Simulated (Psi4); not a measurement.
**[CSO3F3]− (trifluoromethanesulfonate) at r2SCAN/def2-SVP**

What is the vertical ionisation energy of [CSO3F3]− (trifluoromethanesulfonate) at r2SCAN/def2-SVP? 

The results are computed with Psi4 1.11.

3 further runs of the same task are left out: 3 that didn't finish.

### 1 The system as given

[CSO3F3]−: 8 atoms, total charge -1, spin state singlet. As SMILES, `[O-]S(=O)(=O)C(F)(F)F`. The shape is that of a PBE0-D4/def2-TZVPD optimisation.

Bond lengths: O1–S2 1.447 Å, S2–O3 1.447 Å, S2–O4 1.447 Å, S2–C5 1.853 Å, C5–F6 1.341 Å, C5–F7 1.341 Å, C5–F8 1.341 Å. Some angles: O1–S2–O3 115.5°, O1–S2–O4 115.5°, O1–S2–C5 102.4°, O3–S2–O4 115.5°, O3–S2–C5 102.4°, O4–S2–C5 102.4°, S2–C5–F6 111.9°, S2–C5–F7 111.9°, S2–C5–F8 111.9°, F6–C5–F7 106.9°.

### 2 Energy and gradient at r2SCAN/def2-SVP

The input, run.py:

```python
import psi4

psi4.set_memory('2200 MB')
psi4.set_num_threads(1)
psi4.set_output_file('run.log', False)

geom = psi4.geometry("""
-1 1
O
S 1 1.446667
O 2 1.446669 1 115.53446
O 2 1.446678 1 115.53454 3 139.25625
C 2 1.853343 1 102.37941 3 -110.37145
F 5 1.341383 2 111.91198 1 60.10958
F 5 1.341385 6 106.92302 2 -122.87892
F 5 1.341382 6 106.92338 7 -114.24298
units angstrom
symmetry c1
no_reorient
no_com
""")

psi4.set_options({
    'basis': 'def2-SVP',
    'puream': True,
    'e_convergence': 1e-09,
    'd_convergence': 1e-08,
    'scf_type': 'pk',
    'dft_radial_points': 99,
    'dft_spherical_points': 590,
})

result, w = psi4.gradient('r2scan', return_wfn=True)
print('gradient / Eh bohr^-1')
print(result.np.round(6))
print(f'energy = {w.energy():.10f} Eh')
for k, v in sorted(psi4.core.scalar_variables().items()):
    print(f'{k:45s} {v:18.10f}')
```

Run with:

```console
$ python run.py
```

run.log:

```text
[...]
  Running in c1 symmetry.
[...]
  Nuclear repulsion =  555.370003803737745
[...]
  Multiplicity = 1
[...]
  Nalpha       = 37
  Nbeta        = 37
[...]
    Number of basis functions: 116
[...]
   @RKS iter   1:  -960.24924648939657    6.58766e-01   9.50029e-03 DIIS/ADIIS
[...]
   @RKS iter  12:  -960.68063645562211   -8.18545e-12   1.40953e-09 DIIS
[...]
    Orbital Energies [Eh]
    ---------------------
    Doubly Occupied:
       1A    -88.542022     2A    -24.369273     3A    -24.369183
       4A    -24.369182     5A    -18.742099     6A    -18.742018
       7A    -18.742017     8A    -10.111218     9A     -7.844570
      10A     -5.793970    11A     -5.793536    12A     -5.793536
      13A     -1.100605    14A     -1.008565    15A     -1.008564
      16A     -0.895783    17A     -0.752907    18A     -0.752904
      19A     -0.513396    20A     -0.424304    21A     -0.394298
      22A     -0.394297    23A     -0.307878    24A     -0.271487
      25A     -0.271486    26A     -0.243690    27A     -0.237265
      28A     -0.237264    29A     -0.222081    30A     -0.222080
      31A     -0.210227    32A     -0.118288    33A     -0.118287
      34A     -0.088084    35A     -0.088083    36A     -0.078277
[...]
  @RKS Final Energy:  -960.68063645562211
   => Energetics <=
    Nuclear Repulsion Energy =            555.3700038037377453
    One-Electron Energy =               -2448.8219639210187779
    Two-Electron Energy =                1021.2954234903661472
    DFT Exchange-Correlation Energy =     -88.5240998287072074
    Empirical Dispersion Energy =           0.0000000000000000
    VV10 Nonlocal Energy =                  0.0000000000000000
    Total Energy =                       -960.6806364556221070
[...]
 Multipole Moments:
 ------------------------------------------------------------------------------------
     Multipole            Electronic (a.u.)      Nuclear  (a.u.)        Total (a.u.)
 ------------------------------------------------------------------------------------
 L = 1.  Multiply by 2.5417464519 to convert [e a0] to [Debye]
 Dipole X            :         -5.1390689            3.6774475           -1.4616214
 Dipole Y            :          1.9082718           -1.3655384            0.5427334
 Dipole Z            :          1.2031887           -0.8609970            0.3421917
 Magnitude           :                                                    1.5962431
[...]
  -Total Gradient:
     Atom            X                  Y                   Z
    ------   -----------------  -----------------  -----------------
       1        0.001476078153    -0.000549010323     0.040237829056
       2        0.014620879421    -0.005438668939    -0.003433751966
       3        0.001481878116     0.036074365129    -0.017832366112
       4       -0.022432025397    -0.028281255188    -0.017827246216
       5       -0.004927574015     0.001830113336     0.001151073938
       6        0.006095975187     0.004189123594     0.002638584186
       7        0.001890699051    -0.000706992594    -0.007582760246
       8        0.001875875350    -0.007141719228     0.002639875984
[...]
```

On the terminal:

```text
gradient / Eh bohr^-1
[[ 0.001476 -0.000549  0.040238]
 [ 0.014621 -0.005439 -0.003434]
 [ 0.001482  0.036074 -0.017832]
 [-0.022432 -0.028281 -0.017827]
 [-0.004928  0.00183   0.001151]
 [ 0.006096  0.004189  0.002639]
 [ 0.001891 -0.000707 -0.007583]
 [ 0.001876 -0.007142  0.00264 ]]
energy = -960.6806364556 Eh
CURRENT ENERGY                                   -960.6806364556
CURRENT REFERENCE ENERGY                         -960.6806364556
DD SOLVATION ENERGY                                 0.0000000000
DFT FUNCTIONAL TOTAL ENERGY                      -960.6806364556
DFT TOTAL ENERGY                                 -960.6806364556
DFT VV10 ENERGY                                     0.0000000000
DFT XC ENERGY                                     -88.5240998287
GRID ELECTRONS ALPHA                               36.9999999963
GRID ELECTRONS BETA                                36.9999999963
GRID ELECTRONS TOTAL                               73.9999999927
NUCLEAR REPULSION ENERGY                          555.3700038037
ONE-ELECTRON ENERGY                             -2448.8219639210
PCM POLARIZATION ENERGY                             0.0000000000
PE ENERGY                                           0.0000000000
SCF ITERATION ENERGY                             -960.6806364556
SCF ITERATIONS                                     12.0000000000
SCF TOTAL ENERGY                                 -960.6806364556
TWO-ELECTRON ENERGY                              1021.2954234904
XC GRID RADIAL POINTS                              99.0000000000
XC GRID SPHERICAL POINTS                          590.0000000000
XC GRID TOTAL POINTS                           436934.0000000000
```

Wall time 2.3 min (1 thread of AMD EPYC 7R43 (Zen 3), shared host); peak memory 0.77 GiB.

### 3 Doublet neutral CSO3F3: the energy at U-r2SCAN/def2-SVP

The input, job.in:

```
memory 2.2 GB

molecule {
  0 2
  O
  S 1 r2
  O 2 r3 1 a3
  O 2 r4 1 a4 3 d4
  C 2 r5 1 a5 3 d5
  F 5 r6 2 a6 1 d6
  F 5 r7 6 a7 2 d7
  F 5 r8 6 a8 7 d8

  r2 = 1.446667
  r3 = 1.446669
  a3 = 115.53446
  r4 = 1.446678
  a4 = 115.53454
  d4 = 139.25625
  r5 = 1.853343
  a5 = 102.37941
  d5 = -110.37145
  r6 = 1.341383
  a6 = 111.91198
  d6 = 60.10958
  r7 = 1.341385
  a7 = 106.92302
  d7 = -122.87892
  r8 = 1.341382
  a8 = 106.92338
  d8 = -114.24298
  symmetry c1
}

set globals {
  basis                def2-SVP
  reference            uks
  puream               true
  e_convergence        1e-09
  d_convergence        1e-08
  scf_type             pk
  dft_radial_points    99
  dft_spherical_points 590
  maxiter              100
}

energy_value, wavefunction = energy('r2scan', return_wfn=True)
oeprop(wavefunction, 'DIPOLE', 'WIBERG_LOWDIN_INDICES', 'QUADRUPOLE')
```

Run with:

```console
$ psi4 -n 1 job.in job.out
```

job.out:

```text
[...]
  Running in c1 symmetry.
[...]
  Nuclear repulsion =  555.370003803737859
[...]
  Multiplicity = 2
[...]
  Nalpha       = 37
  Nbeta        = 36
[...]
    Number of basis functions: 116
[...]
   @UKS iter   1:  -960.07617256392757    8.31840e-01   8.90199e-03 ADIIS/DIIS
[...]
   @UKS iter  15:  -960.51109354119740   -1.08002e-11   8.33286e-09 DIIS
[...]
   @S^2 Observed:                7.600358342E-01
[...]
    Orbital Energies [Eh]
    ---------------------
    Alpha Occupied:
       1A    -88.819436     2A    -24.560792     3A    -24.560703
       4A    -24.560702     5A    -19.067184     6A    -19.067099
       7A    -19.067097     8A    -10.328990     9A     -8.125360
      10A     -6.074745    11A     -6.074745    12A     -6.072794
      13A     -1.293844    14A     -1.199467    15A     -1.199466
      16A     -1.199171    17A     -1.066368    18A     -1.066367
      19A     -0.735468    20A     -0.642431    21A     -0.585272
      22A     -0.585271    23A     -0.584985    24A     -0.527450
      25A     -0.527449    26A     -0.475088    27A     -0.456857
      28A     -0.456856    29A     -0.431948    30A     -0.431947
      31A     -0.422361    32A     -0.422360    33A     -0.396404
      34A     -0.381014    35A     -0.381013    36A     -0.369197
[...]
  @UKS Final Energy:  -960.51109354119740
   => Energetics <=
    Nuclear Repulsion Energy =            555.3700038037378590
    One-Electron Energy =               -2430.6962751934206608
    Two-Electron Energy =                1002.8820118519446396
    DFT Exchange-Correlation Energy =     -88.0668340034591210
    Empirical Dispersion Energy =           0.0000000000000000
    VV10 Nonlocal Energy =                  0.0000000000000000
    Total Energy =                       -960.5110935411973969
[...]
 Multipole Moments:
 ------------------------------------------------------------------------------------
     Multipole            Electronic (a.u.)      Nuclear  (a.u.)        Total (a.u.)
 ------------------------------------------------------------------------------------
 L = 1.  Multiply by 2.5417464519 to convert [e a0] to [Debye]
 Dipole X            :         -3.6244588            3.6774475            0.0529887
 Dipole Y            :          1.3458692           -1.3655384           -0.0196691
 Dipole Z            :          0.8485968           -0.8609970           -0.0124003
 Magnitude           :                                                    0.0578657
 L = 2.  Multiply by 1.3450342976 to convert [e a0^2] to [Debye ang]
 Quadrupole XX       :       -393.9094351          357.2346094          -36.6748257
 Quadrupole XY       :         72.8166446          -73.1547946           -0.3381500
[...]
```

Wall time 3.6 min (1 thread of AMD EPYC 7R43 (Zen 3), shared host); peak memory 0.76 GiB.

### 4 What came out

Level: r2SCAN/def2-SVP.

| quantity | value |
| --- | --- |
| singlet [CSO3F3]−: total energy | -960.68064 Eh |
| singlet [CSO3F3]−: HOMO energy | -0.98 eV |
| singlet [CSO3F3]−: LUMO energy | 7.25 eV |
| singlet [CSO3F3]−: HOMO–LUMO gap (to an unbound level, set by the basis) | 8.23 eV |
| singlet [CSO3F3]−: largest force on an atom | 2.071 eV/Å |
| doublet neutral CSO3F3: total energy | -960.51109 Eh |
| doublet neutral CSO3F3: dipole moment | 0.15 D |
| doublet neutral CSO3F3: HOMO energy (highest over α and β) | -9.08 eV |
| doublet neutral CSO3F3: LUMO energy (lowest over α and β) | -8.18 eV |
| doublet neutral CSO3F3: ⟨S²⟩ | 0.760 |
| vertical detachment energy (to the doublet neutral) | 4.613 eV |

In words: Removing an electron at fixed nuclei costs 4.61 eV (445 kJ/mol). The largest force (singlet [CSO3F3]−) is 2.07 eV/Å: the shape isn't a stationary point for this species at this level. The negative HOMO energy of the first species, 0.98 eV, lies 3.63 eV below that difference.
